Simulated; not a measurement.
# C5H12O (SMILES CCC(C)(C)O): HF/3-21G

What is the electronic atomisation energy of C5H12O at HF/3-21G? 

The calculation is run with an electronic-structure code.

44 further runs of the same task are left out: 44 set aside as unsound or not needed.

## 1. The system as given

C5H12O: 18 atoms, total charge 0, spin state singlet. SMILES: `CCC(C)(C)O`. The shape is that of a PBE0-D4/def2-TZVP optimisation. This is one conformer, not always the lowest.

Some bond lengths: C1–C2 1.518 Å, C2–C3 1.527 Å, C3–C4 1.523 Å, C3–C5 1.523 Å, C3–O6 1.427 Å, C1–H7 1.092 Å, C1–H8 1.093 Å, C1–H9 1.093 Å, C2–H10 1.094 Å, C2–H11 1.094 Å, C4–H12 1.092 Å, C4–H13 1.094 Å, C4–H14 1.092 Å, C5–H15 1.094 Å, C5–H16 1.092 Å, C5–H17 1.092 Å. Some angles: C1–C2–C3 115.8°, C2–C3–C4 111.7°, C2–C3–C5 111.7°, C2–C3–O6 103.8°, C4–C3–C5 110.7°, C4–C3–O6 109.3°, C5–C3–O6 109.3°, C1–C2–H10 110.0°, C1–C2–H11 110.0°, C3–C2–H10 107.1°.

## 2. A single-point energy at HF/3-21G

molecule.yaml

```yaml
crystal:
  periodic: [false, false, false]
  atoms:
    - symbol: C
      position_ang: [1.136810, -0.888300, -1.354630]
    - symbol: C
      position_ang: [-0.313630, -0.625240, -0.992150]
    - symbol: C
      position_ang: [-0.544890, 0.189150, 0.278320]
    - symbol: C
      position_ang: [-0.002810, -0.521960, 1.510590]
    - symbol: C
      position_ang: [0.041520, 1.589630, 0.165120]
    - symbol: O
      position_ang: [-1.966290, 0.278370, 0.371470]
    - symbol: H
      position_ang: [1.197520, -1.474600, -2.273900]
    - symbol: H
      position_ang: [1.657420, -1.451730, -0.576690]
    - symbol: H
      position_ang: [1.690790, 0.037950, -1.524600]
    - symbol: H
      position_ang: [-0.813730, -0.096750, -1.809720]
    - symbol: H
      position_ang: [-0.846380, -1.573310, -0.869040]
    - symbol: H
      position_ang: [-0.437560, -1.520340, 1.593310]
    - symbol: H
      position_ang: [-0.257840, 0.038410, 2.415490]
    - symbol: H
      position_ang: [1.084710, -0.614600, 1.480180]
    - symbol: H
      position_ang: [-0.212030, 2.180400, 1.050910]
    - symbol: H
      position_ang: [-0.362350, 2.099200, -0.712290]
    - symbol: H
      position_ang: [1.130480, 1.568690, 0.088010]
    - symbol: H
      position_ang: [-2.181760, 0.785030, 1.159620]
basis:
  gaussian:
    orbitals: 3-21G.json
hamiltonian:
  xc: hf
accuracy: high
output:
  orbitals: {seedname: orbitals}
```

The basis set 3-21G is read from a file made from the Basis Set Exchange's data (not shown).

On the command line:

```bash
$ dft run molecule.yaml --threads 1 --pin off --max-ram 3480MiB --events-out events.jsonl --progress --plain --runs-dir runs
```

Output:

```text
Warning: RAYON_NUM_THREADS=1 ignored (pool sized by the plan → 1); use --threads N
Functional definition: HF
  name "HF"
  exchange = exact_x
  correlation = 0
1970 factors; integrals over basis functions are off by at most 1.0e-8 eV
mean field evaluation 1: about -7334.9746 eV, gradient 3.5e1 eV
mean field evaluation 2: about -7335.6389 eV, gradient 3.6e1 eV
mean field evaluation 4: about -7338.5950 eV, gradient 3.3e0 eV
mean field evaluation 8: about -7338.6215 eV, gradient 1.3e-1 eV
mean field evaluation 16: about -7338.6216 eV, gradient 3.3e-8 eV
mean field -7338.62159797 eV, -269.6893694292 hartree, gradient 3.3e-8 eV, S^2 0.000000; 0 other end points of the search recorded, 0 dependent functions left out
reference -7338.62159797 eV, -269.6893694292 hartree; 25, 25 occupied and 53, 53 virtual orbitals, 1970 factors
Total energy: -7338.62159797 eV, -269.6893694292 hartree
```

It took 2 s on 1 thread of Arm Neoverse V1, shared host; peak memory 0.22 GiB.

## 3. The C atom at the same level

input.yaml

```yaml
crystal:
  periodic: [false, false, false]
  atoms:
    - {symbol: C, position_ang: [0.000000, 0.000000, 0.000000]}
basis:
  gaussian: {orbitals: 3-21G.json}
magnetization: {spin_polarized: true, initial_magnetization: 2}
hamiltonian: {xc: hf}
accuracy: high
```

The basis set 3-21G is read from a file made from the Basis Set Exchange's data (not shown).

On the command line:

```bash
$ dft run input.yaml --threads 1 --pin off --max-ram 3480MiB --events-out events.jsonl --progress --plain --runs-dir runs
```

Output:

```text
Warning: RAYON_NUM_THREADS=1 ignored (pool sized by the plan → 1); use --threads N
[... 4 set-up lines as earlier in the session ...]
42 factors; integrals over basis functions are off by at most 9.6e-9 eV
mean field evaluation 1: about -1019.7341 eV, gradient 4.9e0 eV
mean field evaluation 2: about -1019.7347 eV, gradient 4.9e0 eV
mean field evaluation 4: about -1019.9117 eV, gradient 1.9e-1 eV
mean field evaluation 8: about -1019.9119 eV, gradient 6.4e-5 eV
mean field evaluation 16: about -1019.9118 eV, gradient 6.1e-2 eV
mean field evaluation 32: about -1019.9119 eV, gradient 2.8e-8 eV
mean field -1019.91186813 eV, -37.4810698326 hartree, gradient 2.8e-8 eV, S^2 2.000971; 2 other end points of the search recorded, 0 dependent functions left out
reference -1019.91186813 eV, -37.4810698326 hartree; 4, 2 occupied and 5, 7 virtual orbitals, 42 factors
Total energy: -1019.91186813 eV, -37.4810698326 hartree
```

It took 0.04 s on 1 thread of Arm Neoverse V1, shared host.

## 4. The H atom

job.yaml

```yaml
crystal:
  periodic: [false, false, false]
  atoms:
    - {symbol: H, position_ang: [0.000000, 0.000000, 0.000000]}
basis:
  gaussian: {orbitals: 3-21G.json}
magnetization: {spin_polarized: true, initial_magnetization: 1}
hamiltonian: {xc: hf}
accuracy: high
```

The basis set 3-21G is read from a file made from the Basis Set Exchange's data (not shown).

On the command line:

```bash
$ dft run job.yaml --threads 1 --pin off --max-ram 3480MiB --events-out events.jsonl --progress --plain --runs-dir runs
```

Output:

```text
Warning: RAYON_NUM_THREADS=1 ignored (pool sized by the plan → 1); use --threads N
[... 4 set-up lines as earlier in the session ...]
3 factors; integrals over basis functions are off by at most 1.3e-8 eV
mean field evaluation 1: about -13.4868 eV, gradient 1.3e0 eV
mean field evaluation 2: about -13.4868 eV, gradient 1.3e0 eV
mean field evaluation 4: about -13.5023 eV, gradient 2.1e-5 eV
mean field evaluation 8: about -13.5023 eV, gradient 1.0e-12 eV
mean field -13.50225274 eV, -0.4961986360 hartree, gradient 4.5e-8 eV, S^2 0.750000; 0 other end points of the search recorded, 0 dependent functions left out
reference -13.50225274 eV, -0.4961986360 hartree; 1, 0 occupied and 1, 2 virtual orbitals, 3 factors
Total energy: -13.50225274 eV, -0.4961986360 hartree
```

Wall time 0.04 s (1 thread of Arm Neoverse V1, shared host).

## 5. The O atom

input.yaml

```yaml
crystal:
  periodic: [false, false, false]
  atoms:
    - {symbol: O, position_ang: [0.000000, 0.000000, 0.000000]}
basis:
  gaussian:
    orbitals: 3-21G.json
magnetization:
  spin_polarized: true
  initial_magnetization: 2
hamiltonian:
  xc: hf
accuracy: high
```

The basis set 3-21G is read from a file made from the Basis Set Exchange's data (not shown).

Run the same way, it converges to -74.39366 Eh (log not shown).

## 6. What came out

At HF/3-21G:

| quantity | value |
| --- | --- |
| molecule: total energy | -269.68937 Eh |
| molecule: HOMO energy | -11.33 eV |
| molecule: LUMO energy | 6.48 eV |
| molecule: HOMO–LUMO gap | 17.81 eV |
| C atom: total energy | -37.48107 Eh |
| C atom: ⟨S²⟩ | 2.001 |
| H atom: total energy | -0.49620 Eh |
| H atom: ⟨S²⟩ | 0.750 |
| O atom: total energy | -74.39366 Eh |
| O atom: ⟨S²⟩ | 2.001 |
| electronic atomisation energy | 52.681 eV |

What this shows: Taking the molecule apart into free atoms costs 52.68 eV (5083 kJ/mol), before zero-point energy and without spin-orbit coupling. Hartree–Fock lacks the correlation of the bonding pairs, which as a rule makes this value much too low; in minimal bases other errors can mask that. The basis has no polarisation functions, which makes bonds too weak.
